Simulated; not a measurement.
# LaAs: how the settings move a single-point run

Question: which choices in the input matter for LaAs?

Method: reference: DFT, r2SCAN, plane waves, PAW.

5 further runs of the same task are left out: 1 for a known fault of the program, 4 that didn't finish.

### Step 1. The starting structure

The structure is cubic, space group Fm-3m (No. 225). The conventional cell has a = 6.204 Å, b = 6.204 Å, c = 6.204 Å, α = 90.00°, β = 90.00°, γ = 90.00°. Around La (site symmetry m-3m) lie 6 As at 3.10 Å. Around As (site symmetry m-3m) lie 6 La at 3.10 Å.

Structure file:

```cif
data_structure
_symmetry_space_group_name_H-M 'P 1'
_symmetry_Int_Tables_number 1
_cell_length_a 4.3869
_cell_length_b 4.3869
_cell_length_c 4.3869
_cell_angle_alpha 60.000
_cell_angle_beta 60.000
_cell_angle_gamma 60.000
_cell_volume 59.70
loop_
_atom_site_label
_atom_site_type_symbol
_atom_site_fract_x
_atom_site_fract_y
_atom_site_fract_z
_atom_site_occupancy
La1 La 0.00000 0.00000 0.00000 1
As1 As 0.50000 0.50000 0.50000 1
```

### Step 2. Baseline

Input file input.yaml:

```yaml
crystal:
  lattice:
    - [0.0, 3.1020290119, 3.1020290119]
    - [3.1020290119, 0.0, 3.1020290119]
    - [3.1020290119, 3.1020290119, 0.0]
  atoms:
    - { symbol: La, position: [0.0, 0.0, 0.0] }
    - { symbol: As, position: [0.5, 0.5, 0.5] }
kpoints:
  mp_grid: { grid: [6, 6, 6] }
hamiltonian:
  xc: r2scan
scf:
  occupations: { method: fermi_dirac, width: 0.02 }
  n_extra_bands: 4
output:
  forces: true
  stress: true
  eigenvalues: true
```

The run is started by

```bash
$ dft run input.yaml --threads 4 --pin off --max-ram 3686MiB --backend cpu --events-out ev --progress --plain --runs-dir out
```

Output, shortened:

```text
Warning: RAYON_NUM_THREADS=4 ignored (pool sized by the plan → 4); use --threads N
scf.n_extra_bands = 4 over 13 filled bands (N_el = 26.0): the run solves 17 bands
[...]
Pseudopotentials: kind: paw
Pseudopotential: La, paw, valence charge 11, recommended cutoff 500 eV (meta_gga), La.paw
Pseudopotential: As, paw, valence charge 15, recommended cutoff 500 eV (meta_gga), As.paw
Functional definition: r2SCAN
[...]
Crystal: 2 atoms, lattice volume = 59.699 Å³
Basis set: ecut = 500 eV, 1459 PW (Γ), exchange–correlation on 128×128×128 points (64 copies of the dense FFT grid, shifted against one another)
Bands: 17, of which v1, the nominal top of the filled ones, is band 13 counted from 1 (12 counted from 0)
Symmetry: 48 space group operations
Space group: Fm-3m (ITA 225), of the structure as read, at distance tolerance 3.9e-5 Å
k-points: 16 of 216
[...]
SCF iter   1: F=—  HF=-11132.918982 eV  |F-HF|=—  |Δ(HF+E_count)|=         —  Δρ=9.59e-3  dr2=1.27e-1  dr2_τ=6.60e-3  ethr=1.77e-3  ⟨swp⟩=4.6  Hψ=1132  notcnv=0
[...]
SCF iter   6: F=-11132.926047 eV  HF=-11132.926047 eV  |F-HF|=1.59e-8  |Δ(HF+E_count)|=   2.46e-6  Δρ=6.37e-6  dr2=1.18e-8  dr2_τ=2.25e-9  ethr=3.85e-10  ⟨swp⟩=5.1  Hψ=1569  notcnv=0
[...]
SCF converged after 6 iterations
Free energy (F): -11132.926047 eV
[...]
E sigma→0 (E₀):  -11132.925836 eV
Entropy (-TS):   -0.000421 eV (-0.211 meV/atom)
Fermi energy:    9.700458 eV
[...]
--- Forces (eV/Å), atoms counted from 1 ---
  atom   1  La    -0.00000000    -0.00000000    -0.00000000
  atom   2  As     0.00000000     0.00000000     0.00000000
[...]
--- Stress (GPa, compression-positive) ---
       -0.001004       0.000000       0.000000
       -0.000000      -0.001004       0.000000
       -0.000000       0.000000      -0.001004
  P = ⅓ Tr σ = -0.0010 GPa (-0.010 kbar)
--- Band table (eV; the first three rows and the last of 16) ---
  k-point 0: bands = ["-24.9176", "-24.9176", "-24.9063", "-24.9063", "-24.9063", "-23.6414", "-6.7663", "-6.7663", "-6.7663", "-0.6109", "9.6617", "9.6617", "9.6617", "11.5071", "11.5071", "11.5071", "12.3071"]
[...]
```

Wall time 3.1 s (4 threads of an x86-64 CPU, shared host); peak memory 0.51 GiB.

### Step 3. Variant: occupations.method cold, occupations.width 0.5

Edit input.yaml of step 2 so:

```diff
@@ -13,3 +13,3 @@
 scf:
-  occupations: { method: fermi_dirac, width: 0.02 }
+  occupations: { method: cold, width: 0.5 }
   n_extra_bands: 4
```

The run is started by

```bash
$ dft run input.yaml --threads 4 --pin off --max-ram 3686MiB --backend cpu --events-out ev --progress --plain --runs-dir out
```

Output, shortened:

```text
Warning: RAYON_NUM_THREADS=4 ignored (pool sized by the plan → 4); use --threads N
scf.n_extra_bands = 4 over 13 filled bands (N_el = 26.0): the run solves 17 bands
[...]
[... 4 set-up lines as earlier in the session ...]
[...]
Crystal: 2 atoms, lattice volume = 59.699 Å³
Basis set: ecut = 500 eV, 1459 PW (Γ), exchange–correlation on 128×128×128 points (64 copies of the dense FFT grid, shifted against one another)
Bands: 17, of which v1, the nominal top of the filled ones, is band 13 counted from 1 (12 counted from 0)
[... 2 set-up lines as earlier in the session ...]
k-points: 16 of 216
[...]
Free energy (F): -11132.897920 eV
[...]
E sigma→0 (E₀):  -11132.937755 eV
Entropy (-TS):   0.119504 eV (59.752 meV/atom)
Fermi energy:    9.457986 eV
Step filling:    the computed levels leave a gap of 0.0880 eV = 0.2 smearing widths at the electron count; against every level under it full and every level over it empty, smearing changes F+E_penalty+E_count by +28.133 meV and its σ→0 estimate by -11.702 meV
[...]
--- Forces (eV/Å), atoms counted from 1 ---
  atom   1  La    -0.00000000     0.00000000     0.00000000
  atom   2  As     0.00000000     0.00000000     0.00000000
[...]
--- Stress (GPa, compression-positive) ---
       -0.249772       0.000000       0.000000
        0.000000      -0.249772      -0.000000
        0.000000      -0.000000      -0.249772
  P = ⅓ Tr σ = -0.2498 GPa (-2.498 kbar)
--- Band table (eV; the first three rows and the last of 16) ---
  k-point 0: bands = ["-24.9488", "-24.9488", "-24.9374", "-24.9374", "-24.9374", "-23.6527", "-6.7740", "-6.7740", "-6.7740", "-0.6257", "9.6491", "9.6491", "9.6491", "11.5056", "11.5056", "11.5056", "12.2862"]
[...]
```

Run time: 3.1 s. Hardware: 4 threads of an x86-64 CPU, shared host; peak memory 0.52 GiB.

Changing the smearing moves the energy by -6.0 meV/atom (σ→0 values). Cost: 7 SCF cycles against 6.

### Step 4. Changed: ecutwfc 750

Edit input.yaml of step 2 so:

```diff
@@ -19 +19,3 @@
   eigenvalues: true
+basis:
+  ecutwfc: 750
```

The run is started by

```bash
$ dft run input.yaml --threads 4 --pin off --max-ram 3686MiB --backend cpu --events-out ev --progress --plain --runs-dir out
```

Output, shortened:

```text
Warning: RAYON_NUM_THREADS=4 ignored (pool sized by the plan → 4); use --threads N
scf.n_extra_bands = 4 over 13 filled bands (N_el = 26.0): the run solves 17 bands
[...]
[... 4 set-up lines as earlier in the session ...]
[...]
Crystal: 2 atoms, lattice volume = 59.699 Å³
Basis set: ecut = 750 eV, 2733 PW (Γ), exchange–correlation on 160×160×160 points (64 copies of the dense FFT grid, shifted against one another)
Bands: 17, of which v1, the nominal top of the filled ones, is band 13 counted from 1 (12 counted from 0)
[... 2 set-up lines as earlier in the session ...]
k-points: 16 of 216
[...]
SCF iter   6: F=-11132.928809 eV  HF=-11132.928809 eV  |F-HF|=1.26e-9  |Δ(HF+E_count)|=   2.58e-6  Δρ=7.54e-6  dr2=4.53e-8  dr2_τ=2.66e-9  ethr=3.85e-10  ⟨swp⟩=5.0  Hψ=1450  notcnv=0
[...]
SCF converged after 6 iterations
Free energy (F): -11132.928809 eV
[...]
E sigma→0 (E₀):  -11132.928599 eV
Entropy (-TS):   -0.000420 eV (-0.210 meV/atom)
Fermi energy:    9.700266 eV
[...]
--- Forces (eV/Å), atoms counted from 1 ---
  atom   1  La    -0.00000000     0.00000000     0.00000000
  atom   2  As     0.00000000     0.00000000    -0.00000000
[...]
--- Stress (GPa, compression-positive) ---
       -0.004430       0.000000      -0.000000
        0.000000      -0.004430       0.000000
       -0.000000       0.000000      -0.004430
  P = ⅓ Tr σ = -0.0044 GPa (-0.044 kbar)
--- Band table (eV; the first three rows and the last of 16) ---
  k-point 0: bands = ["-24.9187", "-24.9187", "-24.9073", "-24.9073", "-24.9073", "-23.6412", "-6.7665", "-6.7665", "-6.7665", "-0.6109", "9.6614", "9.6614", "9.6614", "11.5070", "11.5070", "11.5070", "12.3063"]
[...]
```

Wall time 4.2 s (4 threads of an x86-64 CPU, shared host); peak memory 0.68 GiB.

Changing the cutoff moves the energy by -1.4 meV/atom. More plane waves (750 against 500 eV) lower the energy, so the reference carries about that much basis error.

### Step 5. Changed: xc_grid 1

Edit input.yaml of step 2 so:

```diff
@@ -19 +19,3 @@
   eigenvalues: true
+basis:
+  xc_grid: 1
```

The run is started by

```bash
$ dft run input.yaml --threads 4 --pin off --max-ram 3686MiB --backend cpu --events-out ev --progress --plain --runs-dir out
```

Output, shortened:

```text
Warning: RAYON_NUM_THREADS=4 ignored (pool sized by the plan → 4); use --threads N
scf.n_extra_bands = 4 over 13 filled bands (N_el = 26.0): the run solves 17 bands
[...]
[... 4 set-up lines as earlier in the session ...]
[...]
Crystal: 2 atoms, lattice volume = 59.699 Å³
Basis set: ecut = 500 eV, 1459 PW (Γ)
Bands: 17, of which v1, the nominal top of the filled ones, is band 13 counted from 1 (12 counted from 0)
[... 2 set-up lines as earlier in the session ...]
k-points: 16 of 216
[...]
SCF iter   1: F=—  HF=-11132.918473 eV  |F-HF|=—  |Δ(HF+E_count)|=         —  Δρ=9.59e-3  dr2=1.27e-1  dr2_τ=6.59e-3  ethr=1.77e-3  ⟨swp⟩=4.6  Hψ=1132  notcnv=0
[...]
SCF iter   6: F=-11132.925496 eV  HF=-11132.925496 eV  |F-HF|=6.54e-9  |Δ(HF+E_count)|=   2.50e-6  Δρ=6.39e-6  dr2=1.16e-8  dr2_τ=2.23e-9  ethr=3.85e-10  ⟨swp⟩=5.4  Hψ=1606  notcnv=0
[...]
SCF converged after 6 iterations
Free energy (F): -11132.925496 eV
[...]
E sigma→0 (E₀):  -11132.925286 eV
Entropy (-TS):   -0.000419 eV (-0.210 meV/atom)
Fermi energy:    9.700485 eV
[...]
--- Forces (eV/Å), atoms counted from 1 ---
  atom   1  La    -0.00000000     0.00000000    -0.00000000
  atom   2  As     0.00000000    -0.00000000     0.00000000
[...]
--- Stress (GPa, compression-positive) ---
       -0.006365       0.000000       0.000000
       -0.000000      -0.006365      -0.000000
       -0.000000       0.000000      -0.006365
  P = ⅓ Tr σ = -0.0064 GPa (-0.064 kbar)
--- Band table (eV; the first three rows and the last of 16) ---
  k-point 0: bands = ["-24.9178", "-24.9178", "-24.9064", "-24.9064", "-24.9064", "-23.6411", "-6.7660", "-6.7660", "-6.7660", "-0.6108", "9.6616", "9.6616", "9.6616", "11.5073", "11.5073", "11.5073", "12.3072"]
[...]
```

Run time: 2.4 s. Hardware: 4 threads of an x86-64 CPU, shared host; peak memory 0.4 GiB.

Changing the numerical grids leaves the energy as it was (+0.3 meV/atom).

### Step 6. Changed: ecutwfc 900

Edit input.yaml of step 2 so:

```diff
@@ -19 +19,3 @@
   eigenvalues: true
+basis:
+  ecutwfc: 900
```

The run is started by

```bash
$ dft run input.yaml --threads 4 --pin off --max-ram 3686MiB --backend cpu --events-out ev --progress --plain --runs-dir out
```

Output, shortened:

```text
Warning: RAYON_NUM_THREADS=4 ignored (pool sized by the plan → 4); use --threads N
scf.n_extra_bands = 4 over 13 filled bands (N_el = 26.0): the run solves 17 bands
[...]
[... 4 set-up lines as earlier in the session ...]
[...]
Crystal: 2 atoms, lattice volume = 59.699 Å³
Basis set: ecut = 900 eV, 3695 PW (Γ), exchange–correlation on 180×180×180 points (64 copies of the dense FFT grid, shifted against one another)
Bands: 17, of which v1, the nominal top of the filled ones, is band 13 counted from 1 (12 counted from 0)
[... 2 set-up lines as earlier in the session ...]
k-points: 16 of 216
[...]
SCF iter   6: F=-11132.929355 eV  HF=-11132.929355 eV  |F-HF|=1.68e-8  |Δ(HF+E_count)|=   2.47e-6  Δρ=6.70e-6  dr2=1.92e-8  dr2_τ=2.42e-9  ethr=3.85e-10  ⟨swp⟩=5.1  Hψ=1457  notcnv=0
[...]
SCF converged after 6 iterations
Free energy (F): -11132.929355 eV
[...]
E sigma→0 (E₀):  -11132.929145 eV
Entropy (-TS):   -0.000420 eV (-0.210 meV/atom)
Fermi energy:    9.700262 eV
[...]
--- Forces (eV/Å), atoms counted from 1 ---
  atom   1  La    -0.00000000     0.00000000    -0.00000000
  atom   2  As     0.00000000    -0.00000000    -0.00000000
[...]
--- Stress (GPa, compression-positive) ---
       -0.004169       0.000000      -0.000000
        0.000000      -0.004169       0.000000
        0.000000       0.000000      -0.004169
  P = ⅓ Tr σ = -0.0042 GPa (-0.042 kbar)
--- Band table (eV; the first three rows and the last of 16) ---
  k-point 0: bands = ["-24.9185", "-24.9185", "-24.9071", "-24.9071", "-24.9071", "-23.6413", "-6.7665", "-6.7665", "-6.7665", "-0.6109", "9.6614", "9.6614", "9.6614", "11.5069", "11.5069", "11.5069", "12.3062"]
[...]
```

Wall time 4.8 s (4 threads of an x86-64 CPU, shared host); peak memory 0.85 GiB.

Changing the cutoff moves the energy by -1.7 meV/atom. More plane waves (900 against 500 eV) lower the energy, so the reference carries about that much basis error. Cost: 4.8 s against 3.1 s.

### Step 7. Changed: mixing.ndim 2

Edit input.yaml of step 2 so:

```diff
@@ -15,2 +15,4 @@
   n_extra_bands: 4
+  mixing: { ndim: 2 }
+  max_iter: 89
 output:
```

The run is started by

```bash
$ dft run input.yaml --threads 4 --pin off --max-ram 3686MiB --backend cpu --events-out ev --progress --plain --runs-dir out
```

Output, shortened:

```text
Warning: RAYON_NUM_THREADS=4 ignored (pool sized by the plan → 4); use --threads N
scf.n_extra_bands = 4 over 13 filled bands (N_el = 26.0): the run solves 17 bands
[...]
[... 4 set-up lines as earlier in the session ...]
[...]
Crystal: 2 atoms, lattice volume = 59.699 Å³
Basis set: ecut = 500 eV, 1459 PW (Γ), exchange–correlation on 128×128×128 points (64 copies of the dense FFT grid, shifted against one another)
Bands: 17, of which v1, the nominal top of the filled ones, is band 13 counted from 1 (12 counted from 0)
[... 2 set-up lines as earlier in the session ...]
k-points: 16 of 216
[...]
SCF iter   9: F=-11132.926047 eV  HF=-11132.926047 eV  |F-HF|=6.40e-8  |Δ(HF+E_count)|=   2.32e-7  Δρ=8.33e-6  dr2=7.78e-8  dr2_τ=1.15e-9  ethr=3.85e-10  ⟨swp⟩=5.9  Hψ=1316  notcnv=0
[...]
SCF converged after 9 iterations
Free energy (F): -11132.926047 eV
[...]
E sigma→0 (E₀):  -11132.925836 eV
Entropy (-TS):   -0.000421 eV (-0.210 meV/atom)
Fermi energy:    9.700382 eV
[...]
--- Forces (eV/Å), atoms counted from 1 ---
  atom   1  La    -0.00000000    -0.00000000    -0.00000000
  atom   2  As     0.00000000    -0.00000000    -0.00000000
[...]
--- Stress (GPa, compression-positive) ---
       -0.000940      -0.000000       0.000000
       -0.000000      -0.000940       0.000000
        0.000000       0.000000      -0.000940
  P = ⅓ Tr σ = -0.0009 GPa (-0.009 kbar)
--- Band table (eV; the first three rows and the last of 16) ---
  k-point 0: bands = ["-24.9184", "-24.9184", "-24.9070", "-24.9070", "-24.9070", "-23.6415", "-6.7663", "-6.7663", "-6.7663", "-0.6111", "9.6616", "9.6616", "9.6616", "11.5071", "11.5071", "11.5071", "12.3070"]
[...]
```

Run time: 3.1 s. Hardware: 4 threads of an x86-64 CPU, shared host; peak memory 0.51 GiB.

Same state: the changed mixing leaves the energy within 0.5 meV/atom. Cost: 9 SCF cycles against 6.

### Step 8. Variant: dispersion rvv10

Edit input.yaml of step 2 so:

```diff
@@ -12,2 +12,3 @@
   xc: r2scan
+  dispersion: rvv10
 scf:
```

The run is started by

```bash
$ dft run input.yaml --threads 4 --pin off --max-ram 3686MiB --backend cpu --events-out ev --progress --plain --runs-dir out
```

Output, shortened:

```text
Warning: RAYON_NUM_THREADS=4 ignored (pool sized by the plan → 4); use --threads N
scf.n_extra_bands = 4 over 13 filled bands (N_el = 26.0): the run solves 17 bands
[...]
[... 3 set-up lines as earlier in the session ...]
Functional definition: r2SCAN+rVV10
[...]
Crystal: 2 atoms, lattice volume = 59.699 Å³
Basis set: ecut = 500 eV, 1459 PW (Γ), exchange–correlation on 144×144×144 points (64 copies of the dense FFT grid, shifted against one another)
Bands: 17, of which v1, the nominal top of the filled ones, is band 13 counted from 1 (12 counted from 0)
[... 2 set-up lines as earlier in the session ...]
k-points: 16 of 216
[...]
rVV10 density: all electrons in the spheres
[...]
SCF iter   7: F=-11129.518852 eV  HF=-11129.518852 eV  |F-HF|=5.73e-9  |Δ(HF+E_count)|=   2.96e-9  Δρ=2.88e-6  dr2=1.07e-8  dr2_τ=1.23e-10  ethr=3.85e-10  ⟨swp⟩=5.1  Hψ=1143  notcnv=0
[...]
SCF converged after 7 iterations
Free energy (F): -11129.518852 eV
[...]
E sigma→0 (E₀):  -11129.518545 eV
Entropy (-TS):   -0.000615 eV (-0.307 meV/atom)
Fermi energy:    9.667464 eV
[...]
--- Forces (eV/Å), atoms counted from 1 ---
  atom   1  La    -0.00000000     0.00000000     0.00000000
  atom   2  As     0.00000000    -0.00000000    -0.00000000
[...]
--- Stress (GPa, compression-positive) ---
       -0.854606      -0.000000       0.000000
       -0.000000      -0.854606       0.000000
        0.000000      -0.000000      -0.854606
  P = ⅓ Tr σ = -0.8546 GPa (-8.546 kbar)
--- Band table (eV; the first three rows and the last of 16) ---
  k-point 0: bands = ["-24.9362", "-24.9362", "-24.9248", "-24.9248", "-24.9248", "-23.6332", "-6.7625", "-6.7625", "-6.7625", "-0.6364", "9.6446", "9.6446", "9.6446", "11.4705", "11.4705", "11.4705", "12.2877"]
[...]
```

Wall time 5.1 s (4 threads of an x86-64 CPU, shared host); peak memory 0.59 GiB.

Changing the dispersion term moves the energy by +1.70 eV/atom, and the pressure goes from 0.0 to -0.9 GPa and the gap on the mesh goes from 0.08 to 0.05 eV. Cost: 7 SCF cycles against 6, 5.1 s against 3.1 s.

### Step 9. Comparison

```tsv
run	ending	energy change	pressure (GPa)	gap (eV)	force (eV/Å)	cycles	time
reference	converged	0	0.0	0.08	0.00	6	3.1 s
1: occupations.method cold, occupations.width 0.5	converged	-6.0 meV/atom (σ→0)	-0.2	0.09	0.00	7	3.1 s
2: ecutwfc 750	converged	-1.4 meV/atom	0.0	0.08	0.00	6	4.2 s
3: xc_grid 1	converged	+0.3 meV/atom	0.0	0.08	0.00	6	2.4 s
4: ecutwfc 900	converged	-1.7 meV/atom	0.0	0.08	0.00	6	4.8 s
5: mixing.ndim 2	converged	0.0 meV/atom	0.0	0.08	0.00	9	3.1 s
6: dispersion rvv10	converged	+1.70 eV/atom (offset of the dispersion model)	-0.9	0.05	0.00	7	5.1 s
```

Residual by cycle in the longest SCF loop of each run; runs are numbered as in the table. The quantity is the density residual dr2, in eV.

```tsv
cycle	reference	run 1	run 2	run 3	run 4	run 5	run 6
1	0.127	0.118	0.127	0.127	0.127	0.127	0.117
2	0.0161	0.033	0.016	0.016	0.0159	0.0101	0.0153
3	8.4e-4	0.00239	8.5e-4	8.4e-4	8.6e-4	7.2e-4	7.2e-4
4	8.6e-5	1.5e-4	8.8e-5	8.7e-5	8.6e-5	1.1e-4	4.7e-5
5	1.0e-5	2.1e-5	1.1e-5	1.0e-5	1.1e-5	2.0e-5	1.3e-6
6	1.2e-8	9.7e-7	4.5e-8	1.2e-8	1.9e-8	3.6e-6	1.3e-7
7	-	3.5e-8	-	-	-	1.3e-6	1.1e-8
8	-	-	-	-	-	2.7e-7	-
9	-	-	-	-	-	7.8e-8	-
```

**Reading.** Of the variants the dearest is «dispersion rvv10» (5.1 s), the cheapest «xc_grid 1» (2.4 s), on a shared host. The gap of the reference lacks spin-orbit coupling, though the cell holds La.
